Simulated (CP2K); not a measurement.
# GePH3F− (SMILES [F][GeH-][PH2]): PM6

Aim: the vertical singlet–triplet gap of GePH3F− at PM6, from 2 runs. 

The calculation is run with CP2K 2026.2.

3 further runs of the same task are left out: 3 set aside as unsound or not needed.

## Step 1: The system as given

GePH3F−: 6 atoms, total charge -1, spin state singlet. As SMILES, `[F][GeH-][PH2]`. The shape comes from GFN2-xTB, which is rough for such elements, and wasn't checked as a minimum. This is one conformer, not always the lowest.

Bond lengths: F1–Ge2 1.955 Å, Ge2–P3 2.450 Å, Ge2–H4 1.727 Å, P3–H5 1.368 Å, P3–H6 1.381 Å. Angles: F1–Ge2–P3 100.5°, F1–Ge2–H4 92.6°, P3–Ge2–H4 87.6°, Ge2–P3–H5 92.6°, Ge2–P3–H6 93.1°, H5–P3–H6 91.1°.

## Step 2: Energy and forces at PM6

mol.inp

```
&FORCE_EVAL
  METHOD QUICKSTEP
  &DFT
    CHARGE -1
    &QS
      METHOD PM6
      EPS_DEFAULT 1.0E-10
      &SE
        &COULOMB
          CUTOFF [angstrom] 50
          RC_RANGE [angstrom] 0
        &END COULOMB
        &EXCHANGE
          CUTOFF [angstrom] 50
          RC_RANGE [angstrom] 0
        &END EXCHANGE
      &END SE
    &END QS
    &POISSON
      PERIODIC NONE
      POISSON_SOLVER ANALYTIC
    &END POISSON
    &SCF
      SCF_GUESS ATOMIC
      EPS_SCF 1.0E-07
      MAX_SCF 150
      ADDED_MOS 2
      &DIAGONALIZATION
        ALGORITHM STANDARD
      &END DIAGONALIZATION
      &MIXING
        METHOD DIRECT_P_MIXING
        ALPHA 0.4
      &END MIXING
    &END SCF
    # extra output
    &PRINT
      &MOMENTS
        PERIODIC F
        REFERENCE COM
        MAX_MOMENT 1
      &END MOMENTS
      &MO ON
        ENERGIES T
        OCCUPATION_NUMBERS T
        NDIGITS 6
        &EACH
          QS_SCF 0
        &END EACH
        ADD_LAST NUMERIC
      &END MO
      &HIRSHFELD OFF
      &END HIRSHFELD
    &END PRINT
  &END DFT
  # structure
  &SUBSYS
    # vacuum box
    &CELL
      ABC 15.2 14.8 15
      PERIODIC NONE
    &END CELL
    &COORD
      F     -1.992760    -0.434340     0.179850
      Ge    -0.247940    -1.315380     0.180590
      P      1.235410     0.634070     0.129080
      H     -0.168730    -1.330970    -1.544590
      H      0.252610     1.445790    -0.367950
      H      0.921410     1.000820     1.423010
    &END COORD
    &TOPOLOGY
      &CENTER_COORDINATES
      &END CENTER_COORDINATES
    &END TOPOLOGY
  &END SUBSYS
  &PRINT
    &FORCES ON
    &END FORCES
  &END PRINT
&END FORCE_EVAL
&GLOBAL
  PROJECT_NAME mol
  RUN_TYPE ENERGY_FORCE
  PRINT_LEVEL MEDIUM
&END GLOBAL
```

Launch:

```sh
$ OMP_NUM_THREADS=1 cp2k.psmp -i mol.inp -o mol.out
```

What it wrote:

```text
CP2K| version string:                                       CP2K version 2026.2
[...]
 GLOBAL| Method name                                                        CP2K
[...]
 GLOBAL| Run type                                                   ENERGY_FORCE
[...]
                             - Atoms:                                          6
[...]
                             - Spherical basis functions:                     20
[...]
 Number of electrons:                                                         20
[...]
     1 P_Mix/Diag. 0.40E+00    0.0     0.95772185       -22.9212367268 -2.29E+01
[...]
    23 DIIS/Diag.  0.43E-07    0.0     0.00000006       -27.1152260861 -8.17E-14
  *** SCF run converged in    23 steps ***
  Core-core repulsion energy [eV]:                            681.98213950488844
  Core Hamiltonian energy [eV]:                             -1248.08539506948114
  Two-electron integral energy [eV]:                         -343.47913964551344
  Electronic energy [eV]:                                   -1419.82496489223786
  Total energy [eV]:                                         -737.84282538734942
  Atomic reference energy [eV]:                               732.99431912405964
  Heat of formation [kcal/mol]:                              -111.80921945648136
[...]
 SE_DIPOLE| Moment [Debye]         -1.49362498      -1.63168571       1.02235741
 SE_DIPOLE| Derivative [a.u.]       0.00000000       0.00000000       0.00000000
 ENERGY| Total FORCE_EVAL ( QS ) energy [hartree]            -27.115226086143153
 FORCES| Atomic forces [hartree/bohr]
 FORCES|   Atom     x               y               z               |f|
 FORCES|      1  3.73734040E-02 -1.48679409E-02  1.79259630E-03   4.02621459E-02
 FORCES|      2  1.66674045E-03  5.05589855E-02 -5.71139864E-02   7.62954552E-02
 FORCES|      3 -4.49261767E-03 -7.94283178E-02 -6.81074381E-03   7.98462743E-02
 FORCES|      4 -5.32797956E-03 -7.17019797E-03  4.51641179E-02   4.60390774E-02
 FORCES|      5 -3.28689997E-02  3.75810706E-02 -3.25524455E-02   5.96017593E-02
 FORCES|      6  3.64945251E-03  1.33264006E-02  4.95204615E-02   5.14119399E-02
 FORCES| Sum     4.99600361E-16 -1.38777878E-16  5.55111512E-17
 FORCES| Total atomic force                                       5.21479921E-16
[...]
```

Run time: 0.28 s. Hardware: 1 thread of Arm Neoverse V1, shared host.

## Step 3: The triplet

gas.inp

```
&GLOBAL
   PROJECT gas
   RUN_TYPE ENERGY_FORCE
   PRINT_LEVEL MEDIUM
&END GLOBAL
&FORCE_EVAL
   METHOD Quickstep
   &DFT
      CHARGE -1
      MULTIPLICITY 3
      UKS T
      &QS
         METHOD PM6
         EPS_DEFAULT 1.0E-10
         &SE
            &COULOMB
               CUTOFF [angstrom] 50
               RC_RANGE [angstrom] 0
            &END COULOMB
            &EXCHANGE
               CUTOFF [angstrom] 50
               RC_RANGE [angstrom] 0
            &END EXCHANGE
         &END SE
      &END QS
      &POISSON
         PERIODIC NONE
         POISSON_SOLVER ANALYTIC
      &END POISSON
      &SCF
         SCF_GUESS ATOMIC
         EPS_SCF 1.0E-07
         MAX_SCF 100
         &DIAGONALIZATION
            ALGORITHM STANDARD
         &END DIAGONALIZATION
         &MIXING
            METHOD DIRECT_P_MIXING
            ALPHA 0.4
         &END MIXING
      &END SCF
      &PRINT
         &MOMENTS
            PERIODIC F
            REFERENCE COM
            MAX_MOMENT 1
         &END MOMENTS
         &MO ON
            ENERGIES T
            OCCUPATION_NUMBERS T
            NDIGITS 6
            &EACH
               QS_SCF 0
            &END EACH
            ADD_LAST NUMERIC
         &END MO
         &HIRSHFELD OFF
         &END HIRSHFELD
      &END PRINT
   &END DFT
   &SUBSYS
      &CELL
         ABC 15.2 14.8 15
         PERIODIC NONE
      &END CELL
      &COORD
         F     -1.992760    -0.434340     0.179850
         Ge    -0.247940    -1.315380     0.180590
         P      1.235410     0.634070     0.129080
         H     -0.168730    -1.330970    -1.544590
         H      0.252610     1.445790    -0.367950
         H      0.921410     1.000820     1.423010
      &END COORD
      &TOPOLOGY
         &CENTER_COORDINATES
         &END CENTER_COORDINATES
      &END TOPOLOGY
   &END SUBSYS
   &PRINT
      &FORCES ON
      &END FORCES
   &END PRINT
&END FORCE_EVAL
```

Launch:

```sh
$ OMP_NUM_THREADS=1 cp2k.psmp -i gas.inp > gas.out 2>&1
```

What it wrote:

```text
CP2K| version string:                                       CP2K version 2026.2
[...]
 GLOBAL| Method name                                                        CP2K
[...]
 GLOBAL| Run type                                                   ENERGY_FORCE
[...]
                             - Atoms:                                          6
[...]
                             - Spherical basis functions:                     20
[...]
 Number of electrons:                                                         11
[...]
     1 P_Mix/Diag. 0.40E+00    0.0     0.50410064       -22.9212367268 -2.29E+01
[...]
    36 DIIS/Diag.  0.52E-07    0.0     0.00000010       -27.0061652924 -1.31E-13
  *** SCF run converged in    36 steps ***
  Core-core repulsion energy [eV]:                            681.98213950488844
  Core Hamiltonian energy [eV]:                             -1252.26835249752116
  Two-electron integral energy [eV]:                         -329.17783454762599
  Electronic energy [eV]:                                   -1416.85726977133436
  Total energy [eV]:                                         -734.87513026644569
  Atomic reference energy [eV]:                               732.99431912405964
  Heat of formation [kcal/mol]:                               -43.37253874816174
[...]
 SE_DIPOLE| Moment [Debye]         -3.58191347      -0.22219925       0.43104126
 SE_DIPOLE| Derivative [a.u.]       0.00000000       0.00000000       0.00000000
 ENERGY| Total FORCE_EVAL ( QS ) energy [hartree]            -27.006165292449367
 FORCES| Atomic forces [hartree/bohr]
 FORCES|   Atom     x               y               z               |f|
 FORCES|      1  1.02173613E-02 -1.10245683E-02  3.21400054E-03   1.53709263E-02
 FORCES|      2  3.19875860E-02  6.72440632E-02 -7.99307384E-02   1.09242357E-01
 FORCES|      3  4.09581430E-04 -9.01176987E-02  1.40236734E-03   9.01295401E-02
 FORCES|      4 -1.01511751E-02 -1.49520485E-02  5.83387379E-02   6.10738770E-02
 FORCES|      5 -3.65780927E-02  3.44013654E-02 -3.24714555E-02   5.97980454E-02
 FORCES|      6  4.11473918E-03  1.44488869E-02  4.94470882E-02   5.16789700E-02
 FORCES| Sum    -9.71445147E-17  1.66533454E-16 -2.77555756E-17
 FORCES| Total atomic force                                       1.94784034E-16
[...]
```

Wall time 0.32 s (1 thread of Arm Neoverse V1, shared host).

## Step 4: Outcome

Level: PM6.

```
                                          quantity            value
                             singlet: total energy     -27.11523 Eh
                              singlet: HOMO energy         -3.44 eV
                              singlet: LUMO energy          5.23 eV
                            singlet: HOMO–LUMO gap          8.68 eV
singlet: heat of formation at this unrelaxed shape  -111.8 kcal/mol
                 singlet: largest force on an atom       4.106 eV/Å
                             triplet: total energy     -27.00617 Eh
       triplet: HOMO energy (highest over α and β)         -0.58 eV
triplet: heat of formation at this unrelaxed shape   -43.4 kcal/mol
                 triplet: largest force on an atom       5.617 eV/Å
  vertical energy of the triplet above the singlet         2.968 eV
```

At this shape the triplet lies 2.97 eV (286 kJ/mol) above the singlet. The largest force (singlet) is 4.11 eV/Å: the shape isn't a stationary point for this species at this level.
